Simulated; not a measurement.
# RbIn: one candidate structure

Where does RbIn go from the start given, LiPd type (P-6m2, No. 187)?

Computed with an electronic-structure code (DFT PBE, scalar-relativistic, plane waves, PAW, unless a step's input says otherwise).

### 1 Starting point

The structure is hexagonal, space group P-6m2 (No. 187). Conventional cell: a = 3.743 Å, b = 3.743 Å, c = 5.612 Å, α = 90.00°, β = 90.00°, γ = 120.00°. Around Rb (site symmetry -6m2) lie 6 In at 3.54 Å and 6 Rb at 3.74 Å. In (site symmetry -6m2) is surrounded by 6 Rb at 3.54 Å and 6 In at 3.74 Å.

Coordinates:

```xyz
2
Lattice="3.7429 0.0000 0.0000 -1.8715 3.2415 0.0000 0.0000 0.0000 5.6123" Properties=species:S:1:pos:R:3 pbc="T T T"
Rb    1.8715    1.0805    0.0000
In    0.0000    0.0000    2.8062
```

### 2 Quick check of gap, pressure and forces

The input, input.yaml:

```yaml
crystal:
  lattice:
    - [3.7429074709, 0.0, 0.0]
    - [-1.8714537354, 3.2414529538, 0.0]
    - [0.0, 0.0, 5.6123341769]
  atoms:
    - { symbol: Rb, position: [0.6666666667, 0.3333333333, 0.0] }
    - { symbol: In, position: [0.0, 0.0, 0.5] }
basis:
  ecutwfc: 420
kpoints:
  mp_grid: { grid: [6, 6, 4] }
hamiltonian:
  xc: pbe
scf:
  occupations: { method: gaussian, width: 0.1 }
  lower_state_search: "off"
output:
  forces: true
  stress: true
  eigenvalues: true
```

Run with:

```bash
dft run input.yaml --threads 1 --pin off --max-ram 2560MiB --backend cpu --events-out ev --progress --plain --runs-dir out
```

Log, cut to the lines that bear on the results:

```text
Warning: RAYON_NUM_THREADS=1 ignored (pool sized by the plan → 1); use --threads N
[...]
Pseudopotentials: kind: paw
Pseudopotential: Rb, paw, valence charge 9, recommended cutoff 420 eV (normal), Rb.paw
Pseudopotential: In, paw, valence charge 13, recommended cutoff 420 eV (normal), In.paw
Functional definition: PBE
[...]
Crystal: 2 atoms, lattice volume = 68.091 Å³
Basis set: ecut = 420 eV, 1327 PW (Γ), exchange–correlation on 54×54×80 points (8 copies of the dense FFT grid, shifted against one another)
Bands: 15, of which v1, the nominal top of the filled ones, is band 11 counted from 1 (10 counted from 0)
Symmetry: 12 space group operations
Space group: P-6m2 (ITA 187), of the structure as read, at distance tolerance 4.1e-5 Å
k-points: 21 of 144 (time reversal used)
[...]
SCF iter   1: F=—  HF=-8864.619548 eV  |F-HF|=—  |Δ(HF+E_count)|=         —  Δρ=2.80e-3  dr2=2.69e-2  ethr=1.77e-3  ⟨swp⟩=7.6  Hψ=1939  notcnv=0
[...]
SCF iter   7: F=-8864.611399 eV  HF=-8864.611399 eV  |F-HF|=1.61e-9  |Δ(HF+E_count)|=   4.39e-8  Δρ=1.32e-6  dr2=1.43e-9  ethr=4.55e-10  ⟨swp⟩=5.4  Hψ=1432  notcnv=0
[...]
SCF converged after 7 iterations
Free energy (F): -8864.611399 eV
[...]
E sigma→0 (E₀):  -8864.606562 eV
Entropy (-TS):   -0.009675 eV (-4.837 meV/atom)
Fermi energy:    7.767668 eV
[...]
--- Forces (eV/Å), atoms counted from 1 ---
  atom   1  Rb     0.00000000     0.00000000     0.00000000
  atom   2  In    -0.00000000    -0.00000000     0.00000000
[...]
--- Stress (GPa, compression-positive) ---
        3.312010      -0.000000       0.000000
       -0.000000       3.312010       0.000000
        0.000000       0.000000       6.877380
  P = ⅓ Tr σ = 4.5005 GPa (45.005 kbar)
--- Band table (eV; the first three rows and the last of 21) ---
  k-point 0: bands = ["-20.7156", "-6.9186", "-6.8241", "-6.8241", "-6.8152", "-6.8152", "-4.8870", "-4.4044", "-4.4044", "0.8260", "7.7897", "8.1480", "12.0592", "12.0592", "14.9954"]
[...]
```

It took 1.8 s on 1 thread of INTEL XEON PLATINUM 8581C at 2.30GHz (Emerald Rapids), shared host; peak memory 0.38 GiB.

The probe gives pressure 4.5 GPa, largest force 0.00 eV/Å, gap on this mesh none (metal). With stress or forces this large, a rough relaxation on a coarse mesh goes ahead of the careful one.

### 3 Rough relaxation on the coarse mesh

Changes to input.yaml since step 2:

```diff
@@ -21 +21,6 @@
   eigenvalues: true
+relax:
+  adjacent_minimum: "off"
+  f_tol: 0.04
+  max_steps: 70
+  cell: { stress_tol: 0.4 }
```

Run with:

```bash
dft run input.yaml --threads 1 --pin off --max-ram 2560MiB --backend cpu --events-out ev --progress --plain --runs-dir out
```

Log:

```text
Warning: RAYON_NUM_THREADS=1 ignored (pool sized by the plan → 1); use --threads N
Engine: dft, x86_64-unknown-linux-gnu
[... 4 set-up lines as earlier in the session ...]
  parameter kappa = 0.804
  parameter beta = 0.06672455060314922
  exchange = pbe_x(kappa = kappa, mu = beta*pi^2/3)
  correlation = pbe_c(beta = beta)
Crystal: 2 atoms, lattice volume = 68.091 Å³
Basis set: ecut = 420 eV, 1327 PW (Γ), exchange–correlation on 54×54×80 points (8 copies of the dense FFT grid, shifted against one another)
Bands: 15, of which v1, the nominal top of the filled ones, is band 11 counted from 1 (10 counted from 0)
[... 2 set-up lines as earlier in the session ...]
k-points: 21 of 144 (time reversal used)
Non-local potential: Rb, projectors of the file, l = 0: 3, l = 1: 2, l = 2: 2
Non-local potential: In, projectors of the file, l = 0: 2, l = 1: 2, l = 2: 2, l = 3: 2
PAW form: soft (Blöchl's): semilocal exchange-correlation on the pseudo side does not see the compensation charge
PAW one-centre angular grid: Rb, 110 points (default); XC on 64 Gauss nodes
PAW one-centre angular grid: In, 590 points (default); XC on 64 Gauss nodes
Initial density: superposition of atomic densities (neutral atoms: chi_scale 0, normalization atom), corrected by the library's trained network
Initial wavefunctions: pseudopotential atomic-orbital guess
Functional: x = pbe(κ = 0.804, μ = 0.2195149727645171), c = pbe(β = 0.06672455060314922)
SCF iter   1: F=—  HF=-8864.619548 eV  |F-HF|=—  |Δ(HF+E_count)|=         —  Δρ=2.80e-3  dr2=2.69e-2  ethr=1.77e-3  ⟨swp⟩=7.6  Hψ=1939  notcnv=0
preconditioner: auto → Resta (q_TF=auto, 2.260 Å⁻¹)  ε∞=2.9  [insulator: Δε(μ)=0.158 eV  Ē_g=14.414 eV  σ=0.100 eV  W_gap=0.60  n_scr=22 (ndim 8)  ℏωp=20.1 eV  f_vac=0.000  D(μ)=1.85/eV (n_scr^D=8)  ε∞_Penn≈2.9]
SCF iter   2: F=—  HF=-8864.612500 eV  |F-HF|=—  |Δ(HF+E_count)|=   7.05e-3  Δρ=1.21e-3  dr2=3.96e-3  ethr=1.22e-4  ⟨swp⟩=1.3  Hψ=533  notcnv=0
SCF iter   3: F=—  HF=-8864.611393 eV  |F-HF|=—  |Δ(HF+E_count)|=   1.11e-3  Δρ=2.84e-4  dr2=9.28e-5  ethr=1.80e-5  ⟨swp⟩=2.0  Hψ=365  notcnv=0
SCF iter   4: F=—  HF=-8864.611396 eV  |F-HF|=—  |Δ(HF+E_count)|=   2.71e-6  Δρ=1.30e-4  dr2=1.14e-5  ethr=4.22e-7  ⟨swp⟩=2.1  Hψ=526  notcnv=0
SCF iter   5: F=—  HF=-8864.611399 eV  |F-HF|=—  |Δ(HF+E_count)|=   3.28e-6  Δρ=3.84e-5  dr2=8.95e-7  ethr=5.20e-8  ⟨swp⟩=2.0  Hψ=550  notcnv=0
SCF iter   6: F=—  HF=-8864.611399 eV  |F-HF|=—  |Δ(HF+E_count)|=   1.65e-7  Δρ=1.37e-5  dr2=1.60e-7  ethr=4.55e-10  ⟨swp⟩=7.1  Hψ=1841  notcnv=0
SCF iter   7: F=-8864.611399 eV  HF=-8864.611399 eV  |F-HF|=1.61e-9  |Δ(HF+E_count)|=   4.43e-8  Δρ=1.32e-6  dr2=1.43e-9  ethr=4.55e-10  ⟨swp⟩=5.4  Hψ=1432  notcnv=0
SCF 1 converged in 7 iterations: F = -8864.611399 eV  dr2 = 1.43e-9
relax step   1: F+E_penalty+E_count = -8864.61139896 eV  Δ(F+E_penalty+E_count) = +0.000e0 eV  max|allowed force component| = 2.776e-17 eV/Å  Δτ_max = 0.0000 Å  P = +4.500 GPa  Ω = 68.091 Å³  (7 SCF iters, dr2 threshold 1.00e-7 eV, accepted)
Crystal: 2 atoms, lattice volume = 74.083 Å³
Basis set: ecut = 420 eV, 1459 PW (Γ), exchange–correlation on 54×54×80 points (8 copies of the dense FFT grid, shifted against one another)
Initial density: handed on by an earlier stage of this run
Initial wavefunctions: those handed on with the density
iter 1 solved again at ethr=1.67e-5 eV; its pass at ethr=3.10e-3 eV (dr2=3.67e-3 eV) is discarded
SCF iter   1: F=—  HF=-8864.762456 eV  |F-HF|=—  |Δ(HF+E_count)|=         —  Δρ=1.58e-3  dr2=3.56e-3  ethr=1.67e-5  ⟨swp⟩=2.0  Hψ=2465  notcnv=0
preconditioner: auto → Kerker (q_TF=auto, 2.228 Å⁻¹)  [metal: Δε(μ)=0.111 eV  Ē_g=14.277 eV  σ=0.100 eV  W_gap=0.46  n_scr=22 (ndim 8)  ℏωp=19.3 eV  f_vac=0.000  D(μ)=1.49/eV (n_scr^D=8)]
SCF iter   2: F=—  HF=-8864.761634 eV  |F-HF|=—  |Δ(HF+E_count)|=   8.22e-4  Δρ=8.96e-4  dr2=1.31e-3  ethr=1.62e-5  ⟨swp⟩=2.0  Hψ=528  notcnv=0
SCF iter   3: F=—  HF=-8864.761216 eV  |F-HF|=—  |Δ(HF+E_count)|=   4.18e-4  Δρ=2.29e-4  dr2=1.36e-4  ethr=5.95e-6  ⟨swp⟩=2.1  Hψ=384  notcnv=0
SCF iter   4: F=—  HF=-8864.761184 eV  |F-HF|=—  |Δ(HF+E_count)|=   3.20e-5  Δρ=7.23e-5  dr2=1.15e-5  ethr=6.19e-7  ⟨swp⟩=2.9  Hψ=493  notcnv=0
SCF iter   5: F=—  HF=-8864.761183 eV  |F-HF|=—  |Δ(HF+E_count)|=   1.55e-6  Δρ=2.85e-5  dr2=7.55e-7  ethr=5.22e-8  ⟨swp⟩=2.3  Hψ=447  notcnv=0
SCF iter   6: F=-8864.761183 eV  HF=-8864.761183 eV  |F-HF|=1.95e-8  |Δ(HF+E_count)|=   6.36e-8  Δρ=8.81e-6  dr2=7.74e-8  ethr=9.09e-10  ⟨swp⟩=7.0  Hψ=1660  notcnv=0
SCF 2 converged in 6 iterations: F = -8864.761183 eV  dr2 = 7.74e-8
relax step   2: F+E_penalty+E_count = -8864.76118291 eV  Δ(F+E_penalty+E_count) = -1.498e-1 eV  max|allowed force component| = 4.048e-17 eV/Å  Δτ_max = 0.0000 Å  P = +2.298 GPa  Ω = 74.083 Å³  energy of the carried Pulay correction = -5.691e-4 eV  (6 SCF iters, dr2 threshold 2.00e-7 eV, accepted)
Crystal: 2 atoms, lattice volume = 79.886 Å³
Basis set: ecut = 420 eV, 1581 PW (Γ), exchange–correlation on 54×54×80 points (8 copies of the dense FFT grid, shifted against one another)
iter 1 solved again at ethr=1.44e-5 eV; its pass at ethr=3.10e-3 eV (dr2=3.18e-3 eV) is discarded
SCF iter   1: F=—  HF=-8864.830500 eV  |F-HF|=—  |Δ(HF+E_count)|=         —  Δρ=1.26e-3  dr2=3.02e-3  ethr=1.44e-5  ⟨swp⟩=1.9  Hψ=2417  notcnv=0
preconditioner: auto → Kerker (q_TF=auto, 2.201 Å⁻¹)  [metal: Δε(μ)=0.059 eV  Ē_g=14.152 eV  σ=0.100 eV  W_gap=0.31  n_scr=22 (ndim 8)  ℏωp=18.6 eV  f_vac=0.000  D(μ)=1.21/eV (n_scr^D=2)]
SCF iter   2: F=—  HF=-8864.829839 eV  |F-HF|=—  |Δ(HF+E_count)|=   6.61e-4  Δρ=7.43e-4  dr2=1.17e-3  ethr=1.37e-5  ⟨swp⟩=2.0  Hψ=527  notcnv=0
SCF iter   3: F=—  HF=-8864.829478 eV  |F-HF|=—  |Δ(HF+E_count)|=   3.61e-4  Δρ=1.74e-4  dr2=1.03e-4  ethr=5.31e-6  ⟨swp⟩=2.0  Hψ=366  notcnv=0
SCF iter   4: F=—  HF=-8864.829441 eV  |F-HF|=—  |Δ(HF+E_count)|=   3.72e-5  Δρ=5.70e-5  dr2=5.48e-6  ethr=4.67e-7  ⟨swp⟩=2.9  Hψ=468  notcnv=0
SCF iter   5: F=—  HF=-8864.829441 eV  |F-HF|=—  |Δ(HF+E_count)|=   1.34e-7  Δρ=1.47e-5  dr2=2.15e-7  ethr=2.49e-8  ⟨swp⟩=2.9  Hψ=516  notcnv=0
SCF iter   6: F=-8864.829441 eV  HF=-8864.829441 eV  |F-HF|=2.00e-9  |Δ(HF+E_count)|=   5.19e-8  Δρ=3.90e-6  dr2=2.28e-8  ethr=9.09e-10  ⟨swp⟩=6.5  Hψ=1579  notcnv=0
SCF 3 converged in 6 iterations: F = -8864.829441 eV  dr2 = 2.28e-8
relax step   3: F+E_penalty+E_count = -8864.82944106 eV  Δ(F+E_penalty+E_count) = -6.826e-2 eV  max|allowed force component| = 2.197e-17 eV/Å  Δτ_max = 0.0000 Å  P = +0.767 GPa  Ω = 79.886 Å³  energy of the carried Pulay correction = -1.054e-3 eV  (6 SCF iters, dr2 threshold 2.00e-7 eV, accepted)
Crystal: 2 atoms, lattice volume = 83.090 Å³
Basis set: ecut = 420 eV, 1653 PW (Γ), exchange–correlation on 54×54×80 points (8 copies of the dense FFT grid, shifted against one another)
iter 1 solved again at ethr=4.13e-6 eV; its pass at ethr=3.10e-3 eV (dr2=9.08e-4 eV) is discarded
SCF iter   1: F=—  HF=-8864.840825 eV  |F-HF|=—  |Δ(HF+E_count)|=         —  Δρ=6.66e-4  dr2=8.88e-4  ethr=4.13e-6  ⟨swp⟩=1.1  Hψ=2406  notcnv=0
preconditioner: auto → Kerker (q_TF=auto, 2.186 Å⁻¹)  [metal: Δε(μ)=0.076 eV  Ē_g=14.078 eV  σ=0.100 eV  W_gap=0.40  n_scr=22 (ndim 8)  ℏωp=18.2 eV  f_vac=0.000  D(μ)=1.06/eV (n_scr^D=2)]
SCF iter   2: F=—  HF=-8864.840660 eV  |F-HF|=—  |Δ(HF+E_count)|=   1.65e-4  Δρ=4.20e-4  dr2=3.53e-4  ethr=4.04e-6  ⟨swp⟩=1.3  Hψ=377  notcnv=0
SCF iter   3: F=—  HF=-8864.840575 eV  |F-HF|=—  |Δ(HF+E_count)|=   8.47e-5  Δρ=1.06e-4  dr2=2.74e-5  ethr=1.60e-6  ⟨swp⟩=2.0  Hψ=352  notcnv=0
SCF iter   4: F=—  HF=-8864.840567 eV  |F-HF|=—  |Δ(HF+E_count)|=   8.42e-6  Δρ=3.85e-5  dr2=1.63e-6  ethr=1.25e-7  ⟨swp⟩=2.0  Hψ=526  notcnv=0
SCF iter   5: F=-8864.840568 eV  HF=-8864.840568 eV  |F-HF|=2.64e-8  |Δ(HF+E_count)|=   1.08e-6  Δρ=8.16e-6  dr2=1.04e-7  ethr=9.09e-10  ⟨swp⟩=7.1  Hψ=1665  notcnv=0
SCF 4 converged in 5 iterations: F = -8864.840568 eV  dr2 = 1.04e-7
relax step   4: F+E_penalty+E_count = -8864.84056796 eV  Δ(F+E_penalty+E_count) = -1.113e-2 eV  max|allowed force component| = 3.123e-17 eV/Å  Δτ_max = 0.0000 Å  P = +0.159 GPa  Ω = 83.090 Å³  energy of the carried Pulay correction = -1.298e-3 eV  (5 SCF iters, dr2 threshold 2.00e-7 eV, accepted)
Basis set: ecut = 420 eV, 1653 PW (Γ), exchange–correlation on 54×54×90 points (8 copies of the dense FFT grid, shifted against one another)
Initial wavefunctions: pseudopotential atomic-orbital guess (no wavefunctions were taken with the density)
iter 1 solved again at ethr=1.11e-6 eV; its pass at ethr=3.10e-3 eV (dr2=2.44e-4 eV) is discarded
SCF iter   1: F=—  HF=-8864.842003 eV  |F-HF|=—  |Δ(HF+E_count)|=         —  Δρ=1.08e-4  dr2=1.60e-6  ethr=1.11e-6  ⟨swp⟩=3.5  Hψ=2821  notcnv=0
preconditioner: auto → Kerker (q_TF=auto, 2.186 Å⁻¹)  [metal: Δε(μ)=0.076 eV  Ē_g=14.052 eV  σ=0.100 eV  W_gap=0.40  n_scr=22 (ndim 8)  ℏωp=18.2 eV  f_vac=0.000  D(μ)=1.03/eV (n_scr^D=2)]
SCF iter   2: F=—  HF=-8864.842008 eV  |F-HF|=—  |Δ(HF+E_count)|=   4.65e-6  Δρ=5.46e-5  dr2=4.04e-7  ethr=7.26e-9  ⟨swp⟩=2.6  Hψ=610  notcnv=0
SCF iter   3: F=—  HF=-8864.842011 eV  |F-HF|=—  |Δ(HF+E_count)|=   3.53e-6  Δρ=1.03e-5  dr2=2.86e-8  ethr=1.83e-9  ⟨swp⟩=2.2  Hψ=529  notcnv=0
SCF iter   4: F=—  HF=-8864.842011 eV  |F-HF|=—  |Δ(HF+E_count)|=   9.95e-8  Δρ=1.62e-6  dr2=6.29e-9  ethr=1.30e-10  ⟨swp⟩=2.5  Hψ=544  notcnv=0
SCF iter   5: F=-8864.842011 eV  HF=-8864.842011 eV  |F-HF|=2.73e-10  |Δ(HF+E_count)|=   2.92e-9  Δρ=5.44e-7  dr2=9.27e-10  ethr=5.82e-12  ⟨swp⟩=3.9  Hψ=1341  notcnv=0
SCF 5 converged in 5 iterations: F = -8864.842011 eV  dr2 = 9.27e-10
relax step   5: F+E_penalty+E_count = -8864.84201115 eV  Δ(F+E_penalty+E_count) = -1.443e-3 eV  max|allowed force component| = 4.163e-17 eV/Å  Δτ_max = 0.0000 Å  P = +0.180 GPa  Ω = 83.090 Å³  stress off target by 2.68e-1 GPa  SCF on the basis re-selected at this cell (its energy is not comparable with the rows above)  (5 SCF iters)
basis re-selected at this cell: Δ(F+E_penalty+E_count) = -1.443e-3 eV, ΔP = +0.021 GPa vs the last step (what re-selecting the basis moved, of the pressure what is left beyond the Pulay correction that the steps carried, after the strain that the cell walked since its last selection, with what the two solves' SCF thresholds leave and, on support functions, any second-order correction that the steps lacked; it is no measure of the basis error at this ecutwfc). The dense FFT grid was sized anew with the basis: this SCF ran on 27×27×45 points, the steps before it on 27×27×40, so part of this shift can come from that change (see relax.cell in the input reference). This SCF's stress stands 2.68e-1 GPa from its target on what of the cell is left free (relax.cell.stress_tol is 4.00e-1 GPa) and its largest allowed force component is 4.16e-17 eV/Å (relax.f_tol is 4.00e-2 eV/Å): within both
SCF converged after 5 iterations
Free energy (F): -8864.842011 eV
Harris-Foulkes:  -8864.842011 eV  (|F-HF|=2.73e-10)
Internal energy: -8864.836837 eV  (E = F + TS)
E sigma→0 (E₀):  -8864.839424 eV
Entropy (-TS):   -0.005174 eV (-2.587 meV/atom)
Fermi energy:    5.879305 eV
--- Per-component energies (eV) ---
  E_band       = -159.592665
  E_kinetic    = 432.039834
  E_local      = -1938.704989  (includes V_loc(G=0)·N_el)
  E_nonlocal   = 539.386425
  E_hartree    = 688.958653
  E_xc         = -345.459321
  E_vxc        = -235.306848  (∫ρ·V_xc dr)
  E_paw        = -6769.509706  (= ΣΔE_a)
  E_vpaw       = -334.924950  (= ΣTr[D̂ρ^β])
  E_aug_tail   = 0.000025  (compensation charges beyond the density's cutoff)
  E_ewald      = -1471.547757
  E_smearing   = -0.005174  (= −TS)
  E_closure    = 0.000000  (closes the sum)
  Σ components = -8864.842011   (vs F -8864.842011, Δ=0.00e0)
--- Forces (eV/Å), atoms counted from 1 ---
  atom   1  Rb     0.00000000     0.00000000     0.00000000
  atom   2  In    -0.00000000     0.00000000     0.00000000
  max |Σ_I F_I| component: 4.63e-17 eV/Å
--- Stress (GPa, compression-positive) ---
        0.136097      -0.000000       0.000000
       -0.000000       0.136097       0.000000
        0.000000       0.000000       0.267795
  P = ⅓ Tr σ = 0.1800 GPa (1.800 kbar)
--- Band table (eV; the first three rows and the last of 21) ---
  k-point 0: bands = ["-22.7202", "-8.6606", "-8.6001", "-8.6001", "-8.5969", "-8.5969", "-6.7750", "-6.5411", "-6.5411", "-0.4453", "5.4736", "5.8242", "10.2235", "10.2235", "11.7108"]
  k-point 1: bands = ["-22.7202", "-8.6624", "-8.5999", "-8.5999", "-8.5973", "-8.5973", "-6.7869", "-6.5407", "-6.5407", "-0.2705", "4.2089", "7.1679", "10.3588", "10.3588", "11.6487"]
  k-point 2: bands = ["-22.7201", "-8.6642", "-8.5998", "-8.5998", "-8.5976", "-8.5976", "-6.7987", "-6.5403", "-6.5403", "-0.0675", "3.5656", "7.9225", "10.5683", "10.5683", "11.3650"]
  k-point 20: bands = ["-22.6363", "-8.6297", "-8.6251", "-8.6132", "-8.5661", "-8.5629", "-7.0747", "-7.0557", "-6.6065", "2.2773", "5.4554", "6.0239", "6.7272", "8.4105", "9.6888"]
--- Relaxed structure (4 steps of the walk, 4 accepted, 1 SCFs on fresh bases) ---
  F+E_penalty+E_count = -8864.84201115 eV   max|allowed force component| = 4.163e-17 eV/Å   (the final SCF, on the basis selected at the relaxed cell)
  cell:  # Å, volume = 83.0897 Å³
    - [3.8983622462599086, -3.006648372064782e-11, 0.0]
    - [-1.949181123103916, 3.3760807384302822, 0.0]
    - [0.0, 0.0, 6.313240104964103]
  atoms:
    - { symbol: Rb, position: [0.6666666666666666, 0.3333333333333333, 0.0] }
    - { symbol: In, position: [-3.700743415524894e-17, 3.96104252183556e-35, 0.5] }
```

It took 7.1 s on 1 thread of INTEL XEON PLATINUM 8581C at 2.30GHz (Emerald Rapids), shared host; peak memory 0.41 GiB.

The steps of the relaxation:

| step | energy from step 1 (eV/cell) | largest force component (eV/Å) | pressure (GPa) | volume (Å³) |
| --- | --- | --- | --- | --- |
| 1 | 0.0000 | 0.0000 | 4.50 | 68.09 |
| 2 | -0.1498 | 0.0000 | 2.30 | 74.08 |
| 3 | -0.2180 | 0.0000 | 0.77 | 79.89 |
| 4 | -0.2292 | 0.0000 | 0.16 | 83.09 |
| 5 | -0.2306 | 0.0000 | 0.18 | 83.09 |

Step 1 is the start. Step 5 repeats the geometry before it on a plane-wave basis chosen anew for that cell, so its energy need not be comparable with the rows above.

|  | before | after | change |
| --- | --- | --- | --- |
| a (Å) | 3.743 | 3.898 | +4.2 % |
| b (Å) | 3.743 | 3.898 | +4.2 % |
| c (Å) | 5.612 | 6.313 | +12.5 % |
| volume (Å³/atom) | 34.05 | 41.54 | +22.0 % |
| shortest distance (Å) | 3.542 | 3.877 | +9.5 % |
| space group (0.01 Å) | P-6m2 | P-6m2 | same |

The run keeps the 12 symmetry operations of the start, so it could not have lowered the symmetry.

(Continued in part 2 of 2.)
